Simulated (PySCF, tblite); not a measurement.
# C₆H₁₅P: changes of charge, part 2 of 2

tblite 0.8.0 and PySCF 2.14.0. Atoms count from 0. Earlier steps stand in the parts before.

## (10) Single point (C₆H₁₅P): wB97X-D3(BJ)/ma-def2-TZVP

Geometry: PBE0-D3(BJ)/def2-SVP, that of another charge or spin state.

What the job is given:

```
{"job": {"kind": "sp", "xc": "wB97X", "basis": "ma-def2-TZVP", "d3": "d3bj", "grid": 2}, "charge": 0, "multiplicity": 1}
C     -1.707598    -2.183895     0.468460
C     -0.274005    -1.670120     0.441342
P     -0.068970    -0.042710    -0.328127
C      1.635099     0.567330    -0.256450
C      2.692422    -0.451516    -0.661048
C     -1.283136     1.172720     0.245934
C     -1.090793     2.576742    -0.312361
H     -2.367141    -1.542714     1.070517
H     -2.130102    -2.272662    -0.542848
H     -1.722285    -3.184771     0.921867
H      0.147545    -1.568111     1.461142
H      0.396083    -2.356886    -0.102400
H      1.669042     1.466601    -0.894088
H      1.778085     0.919820     0.784446
H      2.541085    -0.812530    -1.688599
H      2.715648    -1.317108     0.016244
H      3.682968     0.022444    -0.619656
H     -2.275166     0.763790    -0.009333
H     -1.216132     1.155721     1.351974
H     -0.135044     3.020500     0.000844
H     -1.892114     3.226811     0.065472
H     -1.142914     2.591629    -1.410633
```

The program printed:

```text
coarse grid: 17440 points
cycle   1  E = -579.2624226283  dE =  7.648e-01  |g| = 2.731e-01  |ddm| = 3.151e+00
cycle   2  E = -579.2856929189  dE = -2.327e-02  |g| = 1.073e-01  |ddm| = 5.494e-01
cycle   3  E = -579.2886626627  dE = -2.970e-03  |g| = 3.805e-02  |ddm| = 2.631e-01
cycle   4  E = -579.2891049416  dE = -4.423e-04  |g| = 6.264e-03  |ddm| = 6.912e-02
cycle   5  E = -579.2891218443  dE = -1.690e-05  |g| = 2.074e-03  |ddm| = 2.529e-02
cycle   6  E = -579.2891238181  dE = -1.974e-06  |g| = 6.895e-04  |ddm| = 1.028e-02
final grid: 159760 points
cycle   7  E = -579.2703771296  dE = -6.671e-05  |g| = 3.447e-03  |ddm| = 7.782e-02
cycle   8  E = -579.2703790368  dE = -1.907e-06  |g| = 2.237e-03  |ddm| = 1.082e-02
cycle   9  E = -579.2703801459  dE = -1.109e-06  |g| = 2.496e-04  |ddm| = 2.018e-03
cycle  10  E = -579.2703801721  dE = -2.623e-08  |g| = 4.655e-05  |ddm| = 1.223e-03
cycle  11  E = -579.2703801732  dE = -1.134e-09  |g| = 1.779e-05  |ddm| = 2.848e-04
converged SCF energy = -579.2703801732
```

Wall time 40 s (1 thread of Arm Neoverse V2, shared host); peak memory 1.6 GiB.

## (11) Single point (C₆H₁₅P+ (doublet), CC[P+](CC)CC): wB97X-D3(BJ)/ma-def2-TZVP

Geometry: PBE0-D3(BJ)/def2-SVP.

The job, as its differences from that of step 10:

```diff
@@ -1,2 +1,2 @@
-{"job": {"kind": "sp", "xc": "wB97X", "basis": "ma-def2-TZVP", "d3": "d3bj", "grid": 2}, "charge": 0, "multiplicity": 1}
+{"job": {"kind": "sp", "xc": "wB97X", "basis": "ma-def2-TZVP", "d3": "d3bj", "grid": 2}, "charge": 1, "multiplicity": 2}
 C     -1.707598    -2.183895     0.468460
```

The program printed:

```text
final grid: 159760 points
cycle   1  E = -579.0102751557  dE = -3.536e-02  |g| = 1.733e-01  |ddm| = 7.404e-01
cycle   2  E = -579.0196980817  dE = -9.423e-03  |g| = 1.160e-01  |ddm| = 3.216e-01
cycle   3  E = -579.0260084477  dE = -6.310e-03  |g| = 6.577e-03  |ddm| = 1.279e-01
cycle   4  E = -579.0260700320  dE = -6.158e-05  |g| = 3.336e-03  |ddm| = 1.846e-02
cycle   5  E = -579.0260861549  dE = -1.612e-05  |g| = 1.179e-03  |ddm| = 9.369e-03
cycle   6  E = -579.0260885179  dE = -2.363e-06  |g| = 3.176e-04  |ddm| = 3.087e-03
cycle   7  E = -579.0260887662  dE = -2.484e-07  |g| = 6.661e-05  |ddm| = 1.247e-03
cycle   8  E = -579.0260887753  dE = -9.046e-09  |g| = 1.921e-05  |ddm| = 2.899e-04
converged SCF energy = -579.0260887753
```

Run time: 64 s. Hardware: 1 thread of Arm Neoverse V2, shared host; peak memory 1.8 GiB.

## (12) Single point (C6H15P): wB97X-D3(BJ)/ma-def2-TZVP in acetonitrile

Geometry: PBE0-D3(BJ)/def2-SVP.

What the job is given:

```
{"job": {"kind": "sp", "xc": "wB97X", "basis": "ma-def2-TZVP", "d3": "d3bj", "grid": 2, "solvent": "acetonitrile"}, "charge": 0, "multiplicity": 1}
C     -1.610699    -2.286739     0.322089
C     -0.281439    -1.560226     0.469672
P     -0.125742    -0.072823    -0.637852
C      1.567072     0.507408    -0.128022
C      2.696215    -0.308135    -0.741995
C     -1.162572     1.134283     0.327110
C     -1.226963     2.516198    -0.308024
H     -2.459606    -1.651205     0.619500
H     -1.781643    -2.596669    -0.720505
H     -1.644578    -3.189154     0.952159
H     -0.109424    -1.259318     1.518887
H      0.545233    -2.237701     0.197844
H      1.646945     1.557541    -0.455299
H      1.638821     0.515379     0.974642
H      2.630526    -0.315407    -1.841069
H      2.674838    -1.356229    -0.404348
H      3.680277     0.101558    -0.465720
H     -2.175507     0.701385     0.379923
H     -0.791057     1.193510     1.366080
H     -0.237674     2.999258    -0.338454
H     -1.896872     3.184151     0.255489
H     -1.598047     2.461620    -1.343263
```

The program printed:

```text
final grid: 159760 points
cycle   1  E = -579.3070408389  dE = -6.625e-04  |g| = 1.165e-02  |ddm| = 1.729e-01
cycle   2  E = -579.3071382102  dE = -9.737e-05  |g| = 5.642e-03  |ddm| = 7.179e-02
cycle   3  E = -579.3071567046  dE = -1.849e-05  |g| = 2.678e-03  |ddm| = 3.073e-02
cycle   4  E = -579.3071634257  dE = -6.721e-06  |g| = 6.826e-04  |ddm| = 2.878e-02
cycle   5  E = -579.3071638139  dE = -3.881e-07  |g| = 1.992e-04  |ddm| = 7.669e-03
cycle   6  E = -579.3071638380  dE = -2.410e-08  |g| = 5.696e-05  |ddm| = 1.822e-03
cycle   7  E = -579.3071638405  dE = -2.572e-09  |g| = 1.100e-05  |ddm| = 6.183e-04
converged SCF energy = -579.3071638405
```

It took 45 s on 1 thread of Arm Neoverse V2, shared host; peak memory 1.8 GiB.

## (13) Single point (C₆H₁₅P+ (doublet), CC[P+](CC)CC): wB97X-D3(BJ)/ma-def2-TZVP in acetonitrile

Geometry: PBE0-D3(BJ)/def2-SVP.

What the job is given:

```
{"job": {"kind": "sp", "xc": "wB97X", "basis": "ma-def2-TZVP", "d3": "d3bj", "grid": 2, "solvent": "acetonitrile"}, "charge": 1, "multiplicity": 2}
C     -1.707598    -2.183895     0.468460
C     -0.274005    -1.670120     0.441342
P     -0.068970    -0.042710    -0.328127
C      1.635099     0.567330    -0.256450
C      2.692422    -0.451516    -0.661048
C     -1.283136     1.172720     0.245934
C     -1.090793     2.576742    -0.312361
H     -2.367141    -1.542714     1.070517
H     -2.130102    -2.272662    -0.542848
H     -1.722285    -3.184771     0.921867
H      0.147545    -1.568111     1.461142
H      0.396083    -2.356886    -0.102400
H      1.669042     1.466601    -0.894088
H      1.778085     0.919820     0.784446
H      2.541085    -0.812530    -1.688599
H      2.715648    -1.317108     0.016244
H      3.682968     0.022444    -0.619656
H     -2.275166     0.763790    -0.009333
H     -1.216132     1.155721     1.351974
H     -0.135044     3.020500     0.000844
H     -1.892114     3.226811     0.065472
H     -1.142914     2.591629    -1.410633
```

The program printed:

```text
final grid: 159760 points
cycle   1  E = -579.1082500202  dE = -1.584e-03  |g| = 1.446e-02  |ddm| = 3.139e-01
cycle   2  E = -579.1084016175  dE = -1.516e-04  |g| = 7.362e-03  |ddm| = 8.194e-02
cycle   3  E = -579.1084326335  dE = -3.102e-05  |g| = 1.768e-03  |ddm| = 1.632e-02
cycle   4  E = -579.1084368900  dE = -4.257e-06  |g| = 5.655e-04  |ddm| = 1.323e-02
cycle   5  E = -579.1084371501  dE = -2.601e-07  |g| = 1.491e-04  |ddm| = 2.182e-03
cycle   6  E = -579.1084371691  dE = -1.898e-08  |g| = 4.228e-05  |ddm| = 4.873e-04
cycle   7  E = -579.1084371721  dE = -3.091e-09  |g| = 1.046e-05  |ddm| = 3.018e-04
converged SCF energy = -579.1084371721
```

Wall time 62 s (1 thread of Arm Neoverse V2, shared host); peak memory 1.8 GiB.

## (14) Changes of charge: wB97X-D3(BJ)/ma-def2-TZVP

This step combines the energies above: geometries from PBE0-D3(BJ)/def2-SVP, zero-point and thermal terms from GFN2-xTB.

What the job is given:

```
{"job": {"kind": "rx", "dirs": [1], "geom": {"xc": "PBE0", "basis": "def2-SVP", "d3": "d3bj", "grid": 1}, "level": {"xc": "wB97X", "basis": "ma-def2-TZVP", "d3": "d3bj", "solvents": ["acetonitrile"]}}, "charge": 0, "multiplicity": 1}
C     -1.610699    -2.286739     0.322089
C     -0.281439    -1.560226     0.469672
P     -0.125742    -0.072823    -0.637852
C      1.567072     0.507408    -0.128022
C      2.696215    -0.308135    -0.741995
C     -1.162572     1.134283     0.327110
C     -1.226963     2.516198    -0.308024
H     -2.459606    -1.651205     0.619500
H     -1.781643    -2.596669    -0.720505
H     -1.644578    -3.189154     0.952159
H     -0.109424    -1.259318     1.518887
H      0.545233    -2.237701     0.197844
H      1.646945     1.557541    -0.455299
H      1.638821     0.515379     0.974642
H      2.630526    -0.315407    -1.841069
H      2.674838    -1.356229    -0.404348
H      3.680277     0.101558    -0.465720
H     -2.175507     0.701385     0.379923
H     -0.791057     1.193510     1.366080
H     -0.237674     2.999258    -0.338454
H     -1.896872     3.184151     0.255489
H     -1.598047     2.461620    -1.343263
```

Output (the driver's rows laid out field by field):

```text
ionisation and electron attachment, wB97X-D3(BJ)/ma-def2-TZVP // PBE0-D3(BJ)/def2-SVP

row 1
  change                  oxidation
  charge                  1
  multiplicity            2
  vertical_ev             8.3172
  vertical_s2             0.752
  formula                 C6H15P
  smiles                  CC[P+](CC)CC
  kept                    yes
  pieces                  1
  point_group             C3
  adiabatic_electronic_ev 7.5133
  adiabatic_ev            7.4703
  free_energy_ev          7.4541
  s2                      0.752
  bonds_moved             2 5 1.861 1.811; 2 3 1.861 1.811; 1 2 1.861 1.812
  spin_on                 2 P 0.846
  charge_moved            2 P 0.528
  vertical_back_ev        6.6475
  relaxation_parent_ev    0.8658
  relaxation_ion_ev       0.8038
  reorganisation_ev       1.6696
  solution                solvent acetonitrile, absolute_potential_v 5.3484, solvation_parent_kj -13.04, solvation_ion_kj -216.21
```

It took 8.6 min on 1 thread of Arm Neoverse V2, shared host; peak memory 1.8 GiB.

Energy taken up on oxidation, or given off on reduction (eV; adiabatic with zero-point energy):

| change | product | vertical | adiabatic | free energy | reorganisation | ⟨S²⟩ |
| --- | --- | --- | --- | --- | --- | --- |
| oxidation (multiplicity 2) | CC[P+](CC)CC | 8.32 | 7.47 | 7.45 | 1.67 | 0.75 |

On oxidation to multiplicity 2 charge changes most on P2 (+0.53 e); the spin sits on P2 (0.85); the bond P2–C5 goes from 1.861 to 1.811 Å; the absolute potential is 5.35 V in acetonitrile.

## (15) Single point (C6H15P): OPBE/cc-pVDZ

Geometry: PBE0-D3(BJ)/def2-SVP.

The job, as its differences from that of step 14:

```diff
@@ -1,2 +1,2 @@
-{"job": {"kind": "rx", "dirs": [1], "geom": {"xc": "PBE0", "basis": "def2-SVP", "d3": "d3bj", "grid": 1}, "level": {"xc": "wB97X", "basis": "ma-def2-TZVP", "d3": "d3bj", "solvents": ["acetonitrile"]}}, "charge": 0, "multiplicity": 1}
+{"job": {"kind": "sp", "xc": "OPBE", "basis": "cc-pVDZ", "grid": 2}, "charge": 0, "multiplicity": 1}
 C     -1.610699    -2.286739     0.322089
```

The program printed:

```text
coarse grid: 17440 points
cycle   1  E = -578.8047404597  dE =  1.286e-01  |g| = 6.124e-01  |ddm| = 8.313e+00
cycle   2  E = -578.6767289689  dE =  1.280e-01  |g| = 9.237e-01  |ddm| = 2.920e+00
cycle   3  E = -578.9160558890  dE = -2.393e-01  |g| = 4.873e-02  |ddm| = 1.626e+00
cycle   4  E = -578.9165921152  dE = -5.362e-04  |g| = 2.711e-02  |ddm| = 1.358e-01
cycle   5  E = -578.9167899650  dE = -1.978e-04  |g| = 5.284e-03  |ddm| = 5.183e-02
cycle   6  E = -578.9167968350  dE = -6.870e-06  |g| = 9.507e-04  |ddm| = 9.014e-03
final grid: 159760 points
cycle   7  E = -578.9184433952  dE = -6.592e-05  |g| = 2.258e-02  |ddm| = 1.606e-01
cycle   8  E = -578.9182515559  dE =  1.918e-04  |g| = 3.471e-02  |ddm| = 1.022e-01
cycle   9  E = -578.9185846554  dE = -3.331e-04  |g| = 1.442e-03  |ddm| = 6.178e-02
cycle  10  E = -578.9185852466  dE = -5.912e-07  |g| = 4.470e-04  |ddm| = 3.126e-03
cycle  11  E = -578.9185852977  dE = -5.111e-08  |g| = 8.237e-05  |ddm| = 7.633e-04
cycle  12  E = -578.9185852992  dE = -1.547e-09  |g| = 3.295e-05  |ddm| = 1.946e-04
converged SCF energy = -578.9185852992
```

It took 22 s on 1 thread of Arm Neoverse V2, shared host; peak memory 0.81 GiB.

## (16) Single point (C6H15P+ (doublet)): OPBE/cc-pVDZ

Geometry: PBE0-D3(BJ)/def2-SVP, that of another charge or spin state.

The job, as its differences from that of step 15:

```diff
@@ -1,2 +1,2 @@
-{"job": {"kind": "sp", "xc": "OPBE", "basis": "cc-pVDZ", "grid": 2}, "charge": 0, "multiplicity": 1}
+{"job": {"kind": "sp", "xc": "OPBE", "basis": "cc-pVDZ", "grid": 2}, "charge": 1, "multiplicity": 2}
 C     -1.610699    -2.286739     0.322089
```

The program printed:

```text
final grid: 159760 points
cycle   1  E = -578.4824158155  dE =  9.678e-02  |g| = 4.423e-01  |ddm| = 1.849e+00
cycle   2  E = -578.3181376023  dE =  1.643e-01  |g| = 6.606e-01  |ddm| = 2.584e+00
cycle   3  E = -578.6253310242  dE = -3.072e-01  |g| = 5.424e-02  |ddm| = 1.406e+00
cycle   4  E = -578.6269906919  dE = -1.660e-03  |g| = 3.079e-02  |ddm| = 1.890e-01
cycle   5  E = -578.6274843857  dE = -4.937e-04  |g| = 1.113e-02  |ddm| = 6.684e-02
cycle   6  E = -578.6275550528  dE = -7.067e-05  |g| = 2.475e-03  |ddm| = 2.300e-02
cycle   7  E = -578.6275583299  dE = -3.277e-06  |g| = 1.035e-03  |ddm| = 6.872e-03
cycle   8  E = -578.6275589487  dE = -6.188e-07  |g| = 2.934e-04  |ddm| = 2.434e-03
cycle   9  E = -578.6275590055  dE = -5.675e-08  |g| = 7.918e-05  |ddm| = 8.127e-04
cycle  10  E = -578.6275590098  dE = -4.277e-09  |g| = 3.040e-05  |ddm| = 2.267e-04
converged SCF energy = -578.6275590098
```

Wall time 32 s (1 thread of Arm Neoverse V2, shared host); peak memory 0.81 GiB.

## (17) Single point (C6H15P): OPBE/cc-pVDZ

Geometry: PBE0-D3(BJ)/def2-SVP, that of another charge or spin state.

What the job is given:

```
{"job": {"kind": "sp", "xc": "OPBE", "basis": "cc-pVDZ", "grid": 2}, "charge": 0, "multiplicity": 1}
C     -1.707598    -2.183895     0.468460
C     -0.274005    -1.670120     0.441342
P     -0.068970    -0.042710    -0.328127
C      1.635099     0.567330    -0.256450
C      2.692422    -0.451516    -0.661048
C     -1.283136     1.172720     0.245934
C     -1.090793     2.576742    -0.312361
H     -2.367141    -1.542714     1.070517
H     -2.130102    -2.272662    -0.542848
H     -1.722285    -3.184771     0.921867
H      0.147545    -1.568111     1.461142
H      0.396083    -2.356886    -0.102400
H      1.669042     1.466601    -0.894088
H      1.778085     0.919820     0.784446
H      2.541085    -0.812530    -1.688599
H      2.715648    -1.317108     0.016244
H      3.682968     0.022444    -0.619656
H     -2.275166     0.763790    -0.009333
H     -1.216132     1.155721     1.351974
H     -0.135044     3.020500     0.000844
H     -1.892114     3.226811     0.065472
H     -1.142914     2.591629    -1.410633
```

The program printed:

```text
coarse grid: 17440 points
cycle   1  E = -578.7779708543  dE =  2.530e-01  |g| = 5.941e-01  |ddm| = 8.361e+00
cycle   2  E = -578.6694197386  dE =  1.086e-01  |g| = 8.740e-01  |ddm| = 2.968e+00
cycle   3  E = -578.8863707882  dE = -2.170e-01  |g| = 3.615e-02  |ddm| = 1.618e+00
cycle   4  E = -578.8867264869  dE = -3.557e-04  |g| = 1.197e-02  |ddm| = 8.995e-02
cycle   5  E = -578.8867550026  dE = -2.852e-05  |g| = 6.034e-03  |ddm| = 3.216e-02
cycle   6  E = -578.8867644694  dE = -9.467e-06  |g| = 5.398e-04  |ddm| = 1.102e-02
final grid: 159760 points
cycle   7  E = -578.8880095765  dE = -5.663e-05  |g| = 2.164e-02  |ddm| = 1.556e-01
cycle   8  E = -578.8878621277  dE =  1.474e-04  |g| = 3.189e-02  |ddm| = 9.633e-02
cycle   9  E = -578.8881370472  dE = -2.749e-04  |g| = 7.923e-04  |ddm| = 5.672e-02
cycle  10  E = -578.8881372251  dE = -1.779e-07  |g| = 1.707e-04  |ddm| = 2.039e-03
cycle  11  E = -578.8881372330  dE = -7.866e-09  |g| = 6.890e-05  |ddm| = 4.931e-04
converged SCF energy = -578.8881372330
```

Wall time 20 s (1 thread of Arm Neoverse V2, shared host); peak memory 0.81 GiB.

## (18) Single point (C6H15P+ (doublet), CC[P+](CC)CC): OPBE/cc-pVDZ

Geometry: PBE0-D3(BJ)/def2-SVP.

The job, as its differences from that of step 17:

```diff
@@ -1,2 +1,2 @@
-{"job": {"kind": "sp", "xc": "OPBE", "basis": "cc-pVDZ", "grid": 2}, "charge": 0, "multiplicity": 1}
+{"job": {"kind": "sp", "xc": "OPBE", "basis": "cc-pVDZ", "grid": 2}, "charge": 1, "multiplicity": 2}
 C     -1.707598    -2.183895     0.468460
```

The program printed:

```text
final grid: 159760 points
cycle   1  E = -578.5625452977  dE =  4.504e-02  |g| = 3.740e-01  |ddm| = 1.651e+00
cycle   2  E = -578.4780158831  dE =  8.453e-02  |g| = 5.181e-01  |ddm| = 2.100e+00
cycle   3  E = -578.6560876370  dE = -1.781e-01  |g| = 2.238e-02  |ddm| = 1.154e+00
cycle   4  E = -578.6563205195  dE = -2.329e-04  |g| = 1.436e-02  |ddm| = 8.372e-02
cycle   5  E = -578.6564217185  dE = -1.012e-04  |g| = 3.844e-03  |ddm| = 2.845e-02
cycle   6  E = -578.6564301156  dE = -8.397e-06  |g| = 5.885e-04  |ddm| = 7.813e-03
cycle   7  E = -578.6564303741  dE = -2.585e-07  |g| = 2.935e-04  |ddm| = 2.787e-03
cycle   8  E = -578.6564304326  dE = -5.844e-08  |g| = 8.882e-05  |ddm| = 7.581e-04
cycle   9  E = -578.6564304379  dE = -5.296e-09  |g| = 3.081e-05  |ddm| = 2.549e-04
converged SCF energy = -578.6564304379
```

It took 27 s on 1 thread of Arm Neoverse V2, shared host; peak memory 0.81 GiB.

## (19) Changes of charge: OPBE/cc-pVDZ

This step combines the energies above: geometries from PBE0-D3(BJ)/def2-SVP, zero-point and thermal terms from GFN2-xTB.

What the job is given:

```
{"job": {"kind": "rx", "dirs": [1], "geom": {"xc": "PBE0", "basis": "def2-SVP", "d3": "d3bj", "grid": 1}, "level": {"xc": "OPBE", "basis": "cc-pVDZ"}}, "charge": 0, "multiplicity": 1}
C     -1.610699    -2.286739     0.322089
C     -0.281439    -1.560226     0.469672
P     -0.125742    -0.072823    -0.637852
C      1.567072     0.507408    -0.128022
C      2.696215    -0.308135    -0.741995
C     -1.162572     1.134283     0.327110
C     -1.226963     2.516198    -0.308024
H     -2.459606    -1.651205     0.619500
H     -1.781643    -2.596669    -0.720505
H     -1.644578    -3.189154     0.952159
H     -0.109424    -1.259318     1.518887
H      0.545233    -2.237701     0.197844
H      1.646945     1.557541    -0.455299
H      1.638821     0.515379     0.974642
H      2.630526    -0.315407    -1.841069
H      2.674838    -1.356229    -0.404348
H      3.680277     0.101558    -0.465720
H     -2.175507     0.701385     0.379923
H     -0.791057     1.193510     1.366080
H     -0.237674     2.999258    -0.338454
H     -1.896872     3.184151     0.255489
H     -1.598047     2.461620    -1.343263
```

Output (the driver's rows laid out field by field):

```text
ionisation and electron attachment, OPBE/cc-pVDZ // PBE0-D3(BJ)/def2-SVP

row 1
  change                  oxidation
  charge                  1
  multiplicity            2
  vertical_ev             7.9192
  vertical_s2             0.753
  formula                 C6H15P
  smiles                  CC[P+](CC)CC
  kept                    yes
  pieces                  1
  point_group             C3
  adiabatic_electronic_ev 7.1336
  adiabatic_ev            7.0906
  free_energy_ev          7.0744
  s2                      0.753
  bonds_moved             2 5 1.861 1.811; 2 3 1.861 1.811; 1 2 1.861 1.812
  spin_on                 2 P 0.852
  charge_moved            2 P 0.514
  vertical_back_ev        6.3051
  relaxation_parent_ev    0.8285
  relaxation_ion_ev       0.7856
  reorganisation_ev       1.6141
```

Wall time 1.7 min (1 thread of Arm Neoverse V2, shared host); peak memory 0.81 GiB.

Energy taken up on oxidation, or given off on reduction (eV; adiabatic with zero-point energy):

| change | product | vertical | adiabatic | free energy | reorganisation | ⟨S²⟩ |
| --- | --- | --- | --- | --- | --- | --- |
| oxidation (multiplicity 2) | CC[P+](CC)CC | 7.92 | 7.09 | 7.07 | 1.61 | 0.75 |

On oxidation to multiplicity 2 charge changes most on P2 (+0.51 e); the spin sits on P2 (0.85); the bond P2–C5 goes from 1.861 to 1.811 Å.

## (20) What came out

What follows sums up all 2 parts.

```
                                     quantity                                value
    strongest single infrared mode (GFN2-xTB)                 2929 cm⁻¹, 76 km/mol
                 zero-point energy (GFN2-xTB)                       122.7 kcal/mol
                                  point group                                   C3
         rotational constants (main isotopes)                 1.85, 1.85, 1.02 GHz
ionisation energy (wB97X-D3(BJ)/ma-def2-TZVP)  vertical 8.32 eV, adiabatic 7.47 eV
             ionisation energy (OPBE/cc-pVDZ)  vertical 7.92 eV, adiabatic 7.09 eV
```

All 60 modes are real, so the xTB geometry is a minimum. The strongest single mode, at 2929 cm⁻¹, has its largest shares on H13, H18 and H10 (the list is cut at 3 atoms). Unscaled tight-binding wavenumbers are off by several per cent, some by more. Its intensities can rank the bands wrongly. The optimisation took 3 steps and gained 0.058 eV; among the close pairs (by a distance rule), C0–H7 changed most, from 1.088 to 1.101 Å (PBE0/def2-SVP). No frequency check was run at this level, so the end point may be a saddle. At wB97X-D3(BJ)/ma-def2-TZVP, relaxation with the zero-point term after oxidation moves the energy taken up from 8.32 eV (vertical) to 7.47 eV (adiabatic, with zero-point energy).
